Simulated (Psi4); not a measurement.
# Na2F2 ((NaF)2 ring): B3LYP/6-31G(d) (spherical functions)

Aim: the vertical ionisation energy of Na2F2 ((NaF)2 ring) at B3LYP/6-31G* (spherical functions), from 2 runs. 

Program for the calculation: Psi4 1.11.

1 further run of the same task is left out (set aside as unsound or not needed).

### 1 The structure to begin with

Na2F2: 4 atoms, total charge 0, spin state singlet. Geometry: a GFN2-xTB relaxation, a rough one for these elements and not checked as a minimum.

Bond lengths: Na1–F2 1.901 Å, F2–Na3 1.899 Å, Na1–F4 1.902 Å, Na3–F4 1.901 Å. Angles: Na1–F2–Na3 92.2°, F2–Na1–F4 87.8°, F2–Na3–F4 87.9°, Na1–F4–Na3 92.1°.

### 2 Energy and forces at B3LYP/6-31G(d) (spherical functions)

The input, f2na2.xyz:

```xyz
4
F2Na2
Na    -0.017610    -1.279400     0.488060
F     -0.971020     0.329810     0.828180
Na     0.016820     1.278550    -0.487270
F      0.971810    -0.328960    -0.828980
```

The input, job.py:

```python
import psi4

psi4.set_memory(1600000000)
psi4.set_num_threads(1)
psi4.core.set_output_file('psi4.out', False)

with open('f2na2.xyz') as f:
    atoms = ''.join(f.readlines()[2:])
m = psi4.geometry('0 1\n' + atoms + 'symmetry c1')

psi4.set_options({
    'basis': '6-31G*',
    'puream': True,
    'e_convergence': 1e-09,
    'd_convergence': 1e-08,
    'scf_type': 'pk',
    'dft_radial_points': 99,
    'dft_spherical_points': 590,
})

result, w = psi4.gradient("b3lyp", return_wfn=True)
psi4.oeprop(w, "LOWDIN_CHARGES", "DIPOLE", "MAYER_INDICES")
print('gradient / Eh bohr^-1')
print(result.np.round(6))
print(f'energy = {w.energy():.10f} Eh')
```

Started as:

```bash
python job.py
```

psi4.out:

```text
[...]
  Running in c1 symmetry.
[...]
  Nuclear repulsion =  149.893325516448471
[...]
  Multiplicity = 1
[...]
  Nalpha       = 20
  Nbeta        = 20
[...]
    Number of basis functions: 64
[...]
   @RKS iter   1:  -524.13472866279437   -6.03659e-01   1.38356e-02 DIIS/ADIIS
[...]
   @RKS iter  10:  -524.41204680896976   -1.02318e-12   2.68763e-09 DIIS
[...]
    Orbital Energies [Eh]
    ---------------------
    Doubly Occupied:
       1A    -38.401471     2A    -38.400965     3A    -24.512884
       4A    -24.512786     5A     -2.153414     6A     -2.152650
       7A     -1.101433     8A     -1.095063     9A     -1.087166
      10A     -1.086335    11A     -1.083561    12A     -1.082625
      13A     -0.969001    14A     -0.964481    15A     -0.277258
      16A     -0.275794    17A     -0.267527    18A     -0.266576
      19A     -0.252825    20A     -0.241655
[...]
  @RKS Final Energy:  -524.41204680896976
   => Energetics <=
    Nuclear Repulsion Energy =            149.8933255164484706
    One-Electron Energy =               -1039.2595990820459519
    Two-Electron Energy =                 405.4468666337978107
    DFT Exchange-Correlation Energy =     -40.4926398771700846
    Empirical Dispersion Energy =           0.0000000000000000
    VV10 Nonlocal Energy =                  0.0000000000000000
    Total Energy =                       -524.4120468089697624
[...]
  -Total Gradient:
     Atom            X                  Y                   Z
    ------   -----------------  -----------------  -----------------
       1        0.000315359097     0.029334917941    -0.011106440195
       2        0.031757222166    -0.010448626881    -0.027208298708
       3       -0.000601581978    -0.029720987570     0.011530648300
       4       -0.031474195993     0.010834065156     0.026783810341
[...]
 Multipole Moments:
 ------------------------------------------------------------------------------------
     Multipole            Electronic (a.u.)      Nuclear  (a.u.)        Total (a.u.)
 ------------------------------------------------------------------------------------
 L = 1.  Multiply by 2.5417464519 to convert [e a0] to [Debye]
 Dipole X            :         -0.0020728           -0.0001475           -0.0022203
 Dipole Y            :         -0.0026868           -0.0001587           -0.0028455
 Dipole Z            :          0.0022636            0.0001485            0.0024121
 Magnitude           :                                                    0.0043411
[...]
```

The script printed:

```text
gradient / Eh bohr^-1
[[ 0.000315  0.029335 -0.011106]
 [ 0.031757 -0.010449 -0.027208]
 [-0.000602 -0.029721  0.011531]
 [-0.031474  0.010834  0.026784]]
energy = -524.4120468090 Eh
```

It took 9.3 s on 1 thread of Intel Xeon Platinum 8488C (Sapphire Rapids), shared host; peak memory 0.6 GiB.

### 3 The doublet cation, same level

The input, input.dat:

```
memory 1600 mb

molecule {
  1 2
  Na    -0.03327808    -2.41771560     0.92229973
  F     -1.83496186     0.62325057     1.56503338
  Na     0.03178519     2.41610934    -0.92080685
  F      1.83645475    -0.62164431    -1.56654516
  units au
  symmetry c1
}

set {
  reference uks
  puream true
  e_convergence 1e-09
  d_convergence 1e-08
  scf_type pk
  dft_radial_points 99
  dft_spherical_points 590
  maxiter 200
}

gradient('b3lyp/6-31G*')
```

Started as:

```bash
psi4 input.dat output.dat -n 1
```

output.dat:

```text
[...]
  Running in c1 symmetry.
[...]
  Nuclear repulsion =  149.893325599997354
[...]
  Multiplicity = 2
[...]
  Nalpha       = 20
  Nbeta        = 19
[...]
    Number of basis functions: 64
[...]
   @UKS iter   1:  -523.98694208090126   -4.55872e-01   6.83980e-03 ADIIS/DIIS
[...]
   @UKS iter  13:  -524.05454833032240   -3.41061e-12   4.25458e-09 DIIS
[...]
   @S^2 Observed:                7.555452807E-01
[...]
    Orbital Energies [Eh]
    ---------------------
    Alpha Occupied:
       1A    -38.665878     2A    -38.665564     3A    -24.906431
       4A    -24.906212     5A     -2.415807     6A     -2.414958
       7A     -1.401653     8A     -1.392640     9A     -1.347446
      10A     -1.347432    11A     -1.347316    12A     -1.346570
      13A     -1.314774    14A     -1.311821    15A     -0.678036
      16A     -0.649752    17A     -0.628203    18A     -0.621651
      19A     -0.620108    20A     -0.610646
    Alpha Virtual:
      21A     -0.199586    22A     -0.167549    23A     -0.132311
      24A     -0.116781    25A     -0.092975    26A     -0.086232
[...]
  @UKS Final Energy:  -524.05454833032240
   => Energetics <=
    Nuclear Repulsion Energy =            149.8933255999973539
    One-Electron Energy =               -1026.9154442050710259
    Two-Electron Energy =                 393.1359636677753997
    DFT Exchange-Correlation Energy =     -40.1683933930241253
    Empirical Dispersion Energy =           0.0000000000000000
    VV10 Nonlocal Energy =                  0.0000000000000000
    Total Energy =                       -524.0545483303224046
[...]
 Multipole Moments:
 ------------------------------------------------------------------------------------
     Multipole            Electronic (a.u.)      Nuclear  (a.u.)        Total (a.u.)
 ------------------------------------------------------------------------------------
 L = 1.  Multiply by 2.5417464519 to convert [e a0] to [Debye]
 Dipole X            :         -0.0002186           -0.0001475           -0.0003662
 Dipole Y            :         -0.0024365           -0.0001587           -0.0025952
 Dipole Z            :          0.0005023            0.0001485            0.0006507
 Magnitude           :                                                    0.0027005
[...]
  -Total Gradient:
     Atom            X                  Y                   Z
    ------   -----------------  -----------------  -----------------
       1        0.000831391789     0.065216278784    -0.024811518408
       2        0.019876057776    -0.006420268273    -0.017082645958
       3       -0.001057722604    -0.065613087195     0.025198312175
       4       -0.019652488366     0.006816889293     0.016694912197
[...]
```

Run time: 13 s. Hardware: 1 thread of Intel Xeon Platinum 8488C (Sapphire Rapids), shared host; peak memory 0.6 GiB.

### 4 Summary of results

Level: B3LYP/6-31G* (spherical functions).

| quantity | value |
| --- | --- |
| singlet Na2F2: total energy | -524.41205 Eh |
| singlet Na2F2: dipole moment | 0.01 D |
| singlet Na2F2: HOMO energy | -6.58 eV |
| singlet Na2F2: LUMO energy | -0.80 eV |
| singlet Na2F2: HOMO–LUMO gap | 5.77 eV |
| singlet Na2F2: largest force on an atom | 2.217 eV/Å |
| doublet cation: total energy | -524.05455 Eh |
| doublet cation: HOMO energy (highest over α and β) | -15.24 eV |
| doublet cation: LUMO energy (lowest over α and β) | -13.06 eV |
| doublet cation: ⟨S²⟩ | 0.756 |
| doublet cation: largest force on an atom | 3.615 eV/Å |
| vertical ionisation energy (to the doublet cation) | 9.728 eV |

**Reading.** Removing an electron at fixed nuclei costs 9.73 eV (224 kcal/mol). The largest force (singlet Na2F2) is 2.22 eV/Å: the shape isn't a stationary point for this species at this level. The negative HOMO energy of the first species, 6.58 eV, lies 3.15 eV below that difference.
